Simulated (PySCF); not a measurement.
# SeN (quartet): changing the method, part 2 of 2

PySCF 2.14.0; each run moves one setting of the base script, with the edits that it forces. The steps go on from the part before.

## (5) X3lyp (UKS)

Edit 3 changes functional: none (Hartree–Fock) → x3lyp; SCF type: UHF → UKS; step after the SCF: mp2 → analyze.

The input, input.py:

```python
from pyscf import gto, dft

mol = gto.M(
    atom='Se 0 0 0; N 0 0 2.035',
    basis='crenbl',
    ecp={'Se': 'crenbl', 'N': 'crenbl'},
    charge=0,
    spin=3,
    verbose=4,
)
mf = dft.UKS(mol, xc='x3lyp')
mf.kernel()
mf.mulliken_pop()
mf.dip_moment()
print('orbital energies (hartree):', [e[max(0, n-3):n+3].round(4) for e, n in zip(mf.mo_energy, mol.nelec)])
```

The run is started by

```sh
> OMP_NUM_THREADS=1 python input.py
```

The program printed:

```text
[... 37 set-up lines left out, the same as in an earlier log ...]
XC functionals = x3lyp
    X. Xu and W. A. Goddard.,  Proc. Natl. Acad. Sci. U. S. A. 101, 2673 (2004)
[... 11 set-up lines left out, the same as in an earlier log ...]
init E= -137.121181012876
[... the frontier-level lines of each cycle are left out ...]

cycle= 1 E= -143.771800328026  delta_E= -6.65  |g|= 0.318  |ddm|= 1.61
cycle= 2 E= -143.750500196468  delta_E= 0.0213  |g|= 0.329  |ddm|= 0.384
cycle= 3 E= -143.77452493104  delta_E= -0.024  |g|= 0.187  |ddm|= 0.435
cycle= 4 E= -143.798062538491  delta_E= -0.0235  |g|= 0.016  |ddm|= 0.209
cycle= 5 E= -143.798544394862  delta_E= -0.000482  |g|= 0.00461  |ddm|= 0.0406
cycle= 6 E= -143.798633823809  delta_E= -8.94e-05  |g|= 0.00171  |ddm|= 0.0195
cycle= 7 E= -143.798647263384  delta_E= -1.34e-05  |g|= 0.000625  |ddm|= 0.00866
cycle= 8 E= -143.798649610542  delta_E= -2.35e-06  |g|= 0.000241  |ddm|= 0.00447
cycle= 9 E= -143.798649861624  delta_E= -2.51e-07  |g|= 4.77e-05  |ddm|= 0.00166
cycle= 10 E= -143.798649868749  delta_E= -7.13e-09  |g|= 9.58e-06  |ddm|= 0.000269
cycle= 11 E= -143.798649868836  delta_E= -8.67e-11  |g|= 1.44e-06  |ddm|= 2.08e-05
Extra cycle  E= -143.798649868839  delta_E= -2.7e-12  |g|= 1e-06  |ddm|= 4.1e-06
converged SCF energy = -143.798649868839  <S^2> = 3.7612759  2S+1 = 4.005634
 ** Mulliken pop       alpha | beta **
pop of  0 Se 4s       -0.16539 | -0.16468
pop of  0 Se 5s        0.73918 | 0.74316
pop of  0 Se 6s        0.42151 | 0.39693
pop of  0 Se 4px      -0.01637 | -0.00886
pop of  0 Se 4py      -0.01673 | -0.00354
pop of  0 Se 4pz      -0.00824 | -0.00968
pop of  0 Se 5px       0.52318 | 0.29082
pop of  0 Se 5py       0.53298 | 0.11614
pop of  0 Se 5pz       0.28190 | 0.32785
pop of  0 Se 6px       0.49545 | 0.32428
pop of  0 Se 6py       0.48609 | 0.12949
pop of  0 Se 6pz       0.14335 | 0.19090
pop of  0 Se 3dxy      0.01711 | 0.01718
pop of  0 Se 3dyz      0.01710 | 0.01714
pop of  0 Se 3dz^2     0.01709 | 0.01711
pop of  0 Se 3dxz      0.01712 | 0.01715
pop of  0 Se 3dx2-y2    0.01711 | 0.01718
pop of  0 Se 4dxy      0.19562 | 0.19623
pop of  0 Se 4dyz      0.19546 | 0.19582
pop of  0 Se 4dz^2     0.19528 | 0.19550
pop of  0 Se 4dxz      0.19569 | 0.19591
pop of  0 Se 4dx2-y2    0.19562 | 0.19622
pop of  0 Se 5dxy      0.49278 | 0.49443
pop of  0 Se 5dyz      0.49265 | 0.49363
pop of  0 Se 5dz^2     0.49250 | 0.49308
pop of  0 Se 5dxz      0.49309 | 0.49368
pop of  0 Se 5dx2-y2    0.49277 | 0.49442
pop of  0 Se 6dxy      0.29450 | 0.29216
pop of  0 Se 6dyz      0.29475 | 0.29326
pop of  0 Se 6dz^2     0.29411 | 0.29327
pop of  0 Se 6dxz      0.29406 | 0.29313
pop of  0 Se 6dx2-y2    0.29449 | 0.29218
pop of  1 N 2s       -0.03259 | -0.02976
pop of  1 N 3s        0.53592 | 0.47332
pop of  1 N 4s        0.19056 | 0.18670
pop of  1 N 5s        0.31420 | 0.37381
pop of  1 N 2px       0.01802 | 0.00109
pop of  1 N 2py       0.01802 | 0.00044
pop of  1 N 2pz       0.00854 | 0.00704
pop of  1 N 3px       0.20049 | 0.01310
pop of  1 N 3py       0.20032 | 0.00523
pop of  1 N 3pz       0.09727 | 0.07924
pop of  1 N 4px       0.46337 | 0.03665
pop of  1 N 4py       0.46361 | 0.01463
pop of  1 N 4pz       0.27547 | 0.22962
pop of  1 N 5px       0.31589 | 0.05768
pop of  1 N 5py       0.31574 | 0.02314
pop of  1 N 5pz       0.19934 | 0.19658
In total            12.00000 | 9.00000
 ** Mulliken atomic charges   ( Nelec_alpha | Nelec_beta ) **
charge of  0Se =      0.25267  (     8.41584      7.33148 )
charge of  1N =     -0.25267  (     3.58416      1.66852 )
Dipole moment(X, Y, Z, Debye):  0.00000,  0.00000, -1.55242
orbital energies (hartree): [array([-0.3599, -0.2893, -0.2583, -0.0716,  0.2887,  0.3752]), array([-0.602 , -0.3206, -0.2739, -0.2076, -0.0905, -0.0767])]
```

Run time: 2.5 s. Hardware: 1 thread of Arm Neoverse V1, shared host.

Outcome: E(SCF) = -143.798650 Eh, 11 cycles, ⟨S²⟩ = 3.761, μ = 1.55 D.

## (6) Gradient

Edit 4 changes step after the SCF: mp2 → gradient.

The input, input.py:

```python
from pyscf import gto, scf

mol = gto.M(
    atom='Se 0 0 0; N 0 0 2.035',
    basis='crenbl',
    ecp={'Se': 'crenbl', 'N': 'crenbl'},
    charge=0,
    spin=3,
    verbose=4,
)
mf = scf.UHF(mol)
mf.kernel()
mf.nuc_grad_method().kernel()
mf.dip_moment()
print('orbital energies (hartree):', [e[max(0, n-3):n+3].round(4) for e, n in zip(mf.mo_energy, mol.nelec)])
```

The run is started by

```sh
> OMP_NUM_THREADS=1 python input.py
```

The program printed:

```text
[... 20 set-up lines left out, the same as in an earlier log ...]
******** <class 'pyscf.scf.uhf.UHF'> ********
method = UHF
[... 14 set-up lines left out, the same as in an earlier log ...]
init E= -133.803002212807
[... the frontier-level lines of each cycle are left out ...]

cycle= 1 E= -140.907384334053  delta_E= -7.1  |g|= 0.39  |ddm|= 1.75
cycle= 2 E= -140.947697782831  delta_E= -0.0403  |g|= 0.125  |ddm|= 0.335
cycle= 3 E= -140.960504945709  delta_E= -0.0128  |g|= 0.0709  |ddm|= 0.153
cycle= 4 E= -140.965992989932  delta_E= -0.00549  |g|= 0.0309  |ddm|= 0.0861
cycle= 5 E= -140.969794945193  delta_E= -0.0038  |g|= 0.0177  |ddm|= 0.0942
cycle= 6 E= -140.971001928797  delta_E= -0.00121  |g|= 0.0148  |ddm|= 0.0479
cycle= 7 E= -140.971906076649  delta_E= -0.000904  |g|= 0.0135  |ddm|= 0.0424
cycle= 8 E= -140.973455774345  delta_E= -0.00155  |g|= 0.0114  |ddm|= 0.0851
cycle= 9 E= -140.975237297434  delta_E= -0.00178  |g|= 0.00497  |ddm|= 0.24
cycle= 10 E= -140.975052848464  delta_E= 0.000184  |g|= 0.00533  |ddm|= 0.107
cycle= 11 E= -140.97532843569  delta_E= -0.000276  |g|= 0.000452  |ddm|= 0.0766
cycle= 12 E= -140.97532879781  delta_E= -3.62e-07  |g|= 0.000229  |ddm|= 0.00097
cycle= 13 E= -140.975329028085  delta_E= -2.3e-07  |g|= 3.58e-05  |ddm|= 0.00187
cycle= 14 E= -140.975329031817  delta_E= -3.73e-09  |g|= 8.23e-06  |ddm|= 0.000286
cycle= 15 E= -140.975329032078  delta_E= -2.61e-10  |g|= 2.42e-06  |ddm|= 8.36e-05
Extra cycle  E= -140.975329032088  delta_E= -1.02e-11  |g|= 1.48e-06  |ddm|= 3.55e-06
converged SCF energy = -140.975329032088  <S^2> = 4.0046884  2S+1 = 4.1253792

******** <class 'pyscf.grad.uhf.Gradients'> for <class 'pyscf.scf.uhf.UHF'> ********
unit = Eh/Bohr
--------------- UHF gradients ---------------
         x                y                z
0 Se    -0.0000000000    -0.0000000000     0.0097807748
1 N     0.0000000000     0.0000000000    -0.0097807748
----------------------------------------------
Dipole moment(X, Y, Z, Debye): -0.00000, -0.00000, -0.89659
orbital energies (hartree): [array([-0.5306, -0.4259, -0.3773,  0.0551,  0.4299,  0.5373]), array([-0.7397, -0.4013, -0.3707, -0.0392,  0.1263,  0.1437])]
```

Wall time 1.2 s (1 thread of Arm Neoverse V1, shared host).

Result: E(SCF) = -140.975329 Eh (no change), 15 cycles, ⟨S²⟩ = 4.005, μ = 0.90 D, gradient on the second atom -0.0098 Eh/bohr.

## (7) Revtpss (UKS)

Edit 5 changes functional: none (Hartree–Fock) → revtpss; SCF type: UHF → UKS; step after the SCF: mp2 → analyze.

The input, input.py:

```python
from pyscf import gto, dft

mol = gto.M(
    atom='Se 0 0 0; N 0 0 2.035',
    basis='crenbl',
    ecp={'Se': 'crenbl', 'N': 'crenbl'},
    charge=0,
    spin=3,
    verbose=4,
)
mf = dft.UKS(mol, xc='revtpss')
mf.kernel()
mf.mulliken_pop()
mf.dip_moment()
print('orbital energies (hartree):', [e[max(0, n-3):n+3].round(4) for e, n in zip(mf.mo_energy, mol.nelec)])
```

The run is started by

```sh
> OMP_NUM_THREADS=1 python input.py
```

The program printed:

```text
[... 37 set-up lines left out, the same as in an earlier log ...]
XC functionals = revtpss
    J. P. Perdew, A. Ruzsinszky, G. I. Csonka, L. A. Constantin, and J. Sun.,  Phys. Rev. Lett. 103, 026403 (2009)
    J. P. Perdew, A. Ruzsinszky, G. I. Csonka, L. A. Constantin, and J. Sun.,  Phys. Rev. Lett. 106, 179902 (2011)
    J. P. Perdew, A. Ruzsinszky, G. I. Csonka, L. A. Constantin, and J. Sun.,  Phys. Rev. Lett. 103, 026403 (2009)
    J. P. Perdew, A. Ruzsinszky, G. I. Csonka, L. A. Constantin, and J. Sun.,  Phys. Rev. Lett. 106, 179902 (2011)
[... 11 set-up lines left out, the same as in an earlier log ...]
init E= -137.462948366037
[... the frontier-level lines of each cycle are left out ...]

cycle= 1 E= -143.984757857915  delta_E= -6.52  |g|= 0.369  |ddm|=  1.6

cycle= 2 E= -143.919492740229  delta_E= 0.0653  |g|= 0.453  |ddm|= 0.543

cycle= 3 E= -143.938487700954  delta_E= -0.019  |g|= 0.325  |ddm|= 0.705

cycle= 4 E= -144.01609910837  delta_E= -0.0776  |g|= 0.024  |ddm|= 0.391

cycle= 5 E= -144.016624795291  delta_E= -0.000526  |g|= 0.0073  |ddm|= 0.0412

cycle= 6 E= -144.016680161768  delta_E= -5.54e-05  |g|= 0.00172  |ddm|= 0.0177

cycle= 7 E= -144.01668339511  delta_E= -3.23e-06  |g|= 0.000183  |ddm|= 0.00328

cycle= 8 E= -144.016683428516  delta_E= -3.34e-08  |g|= 2.49e-05  |ddm|= 0.00042

cycle= 9 E= -144.016683428841  delta_E= -3.25e-10  |g|= 4.48e-06  |ddm|= 3.25e-05

Extra cycle  E= -144.01668342881  delta_E= 3.11e-11  |g|= 7.94e-06  |ddm|= 1.23e-05
converged SCF energy = -144.01668342881  <S^2> = 3.7548326  2S+1 = 4.0024156
 ** Mulliken pop       alpha | beta **
pop of  0 Se 4s       -0.16368 | -0.16343
pop of  0 Se 5s        0.72709 | 0.73312
pop of  0 Se 6s        0.43369 | 0.41081
pop of  0 Se 4px      -0.01646 | -0.01240
pop of  0 Se 4py      -0.01739 | -0.00065
pop of  0 Se 4pz      -0.00892 | -0.00920
pop of  0 Se 5px       0.51630 | 0.39908
pop of  0 Se 5py       0.54154 | 0.02085
pop of  0 Se 5pz       0.29842 | 0.30970
pop of  0 Se 6px       0.50216 | 0.43316
pop of  0 Se 6py       0.47801 | 0.02262
pop of  0 Se 6pz       0.15486 | 0.17076
pop of  0 Se 3dxy      0.01730 | 0.01737
pop of  0 Se 3dyz      0.01727 | 0.01732
pop of  0 Se 3dz^2     0.01727 | 0.01731
pop of  0 Se 3dxz      0.01732 | 0.01734
pop of  0 Se 3dx2-y2    0.01730 | 0.01737
pop of  0 Se 4dxy      0.19529 | 0.19583
pop of  0 Se 4dyz      0.19491 | 0.19534
pop of  0 Se 4dz^2     0.19484 | 0.19515
pop of  0 Se 4dxz      0.19540 | 0.19562
pop of  0 Se 4dx2-y2    0.19529 | 0.19584
pop of  0 Se 5dxy      0.49495 | 0.49666
pop of  0 Se 5dyz      0.49437 | 0.49577
pop of  0 Se 5dz^2     0.49444 | 0.49537
pop of  0 Se 5dxz      0.49535 | 0.49604
pop of  0 Se 5dx2-y2    0.49495 | 0.49669
pop of  0 Se 6dxy      0.29246 | 0.29014
pop of  0 Se 6dyz      0.29342 | 0.29140
pop of  0 Se 6dz^2     0.29235 | 0.29112
pop of  0 Se 6dxz      0.29190 | 0.29086
pop of  0 Se 6dx2-y2    0.29247 | 0.29010
pop of  1 N 2s       -0.03209 | -0.02953
pop of  1 N 3s        0.51551 | 0.45715
pop of  1 N 4s        0.21971 | 0.23319
pop of  1 N 5s        0.30714 | 0.33797
pop of  1 N 2px       0.01797 | 0.00133
pop of  1 N 2py       0.01799 | 0.00007
pop of  1 N 2pz       0.00864 | 0.00809
pop of  1 N 3px       0.19674 | 0.01535
pop of  1 N 3py       0.19681 | 0.00080
pop of  1 N 3pz       0.09375 | 0.08998
pop of  1 N 4px       0.46062 | 0.04526
pop of  1 N 4py       0.46206 | 0.00235
pop of  1 N 4pz       0.26181 | 0.25524
pop of  1 N 5px       0.32269 | 0.06871
pop of  1 N 5py       0.32101 | 0.00376
pop of  1 N 5pz       0.18516 | 0.19719
In total            12.00000 | 9.00000
 ** Mulliken atomic charges   ( Nelec_alpha | Nelec_beta ) **
charge of  0Se =      0.24242  (     8.44449      7.31309 )
charge of  1N =     -0.24242  (     3.55551      1.68691 )
Dipole moment(X, Y, Z, Debye):  0.00000,  0.00000, -1.51530
orbital energies (hartree): [array([-0.316 , -0.2526, -0.2232, -0.1001,  0.2747,  0.3572]), array([-0.5573, -0.2987, -0.2456, -0.2343, -0.1061, -0.0961])]
```

It took 3.8 s on 1 thread of Arm Neoverse V1, shared host.

Outcome: E(SCF) = -144.016683 Eh, 9 cycles, ⟨S²⟩ = 3.755, μ = 1.52 D.

## (8) All runs together

What follows sums up all 2 parts.

| run | E(SCF) (hartree) | from base (eV) | cycles | gap, α spin (eV) | SCF dipole (D) | after the SCF |
| --- | --- | --- | --- | --- | --- | --- |
| base | -140.975329 | 0 | 15 | 11.77 | 0.90 | MP2 correlation -9.588 eV |
| m062x (UKS) | -143.634202 | not comparable | 12 | 7.27 | 1.46 | n/a |
| b3lyp (UKS) | -143.905791 | not comparable | 11 | 4.93 | 1.57 | n/a |
| x3lyp (UKS) | -143.798650 | not comparable | 11 | 5.08 | 1.55 | n/a |
| gradient | -140.975329 | 0.0000 | 15 | 11.77 | 0.90 | n/a |
| revtpss (UKS) | -144.016683 | not comparable | 9 | 3.35 | 1.52 | n/a |

Wall time on 1 thread of Arm Neoverse V1, shared host, start-up included: base 1.1 s; m062x (UKS) 4.5 s; b3lyp (UKS) 2.5 s; x3lyp (UKS) 2.5 s; gradient 1.2 s; revtpss (UKS) 3.8 s.

In words: The α-spin gap between the frontier levels is 3.3 eV with revtpss (0 % exact exchange) and 7.3 eV with m062x (54 %): exact exchange opens it. A lower total energy from another functional means nothing by itself. The dearest run is “m062x (UKS)”, at 4.5 s against 1.1 s.
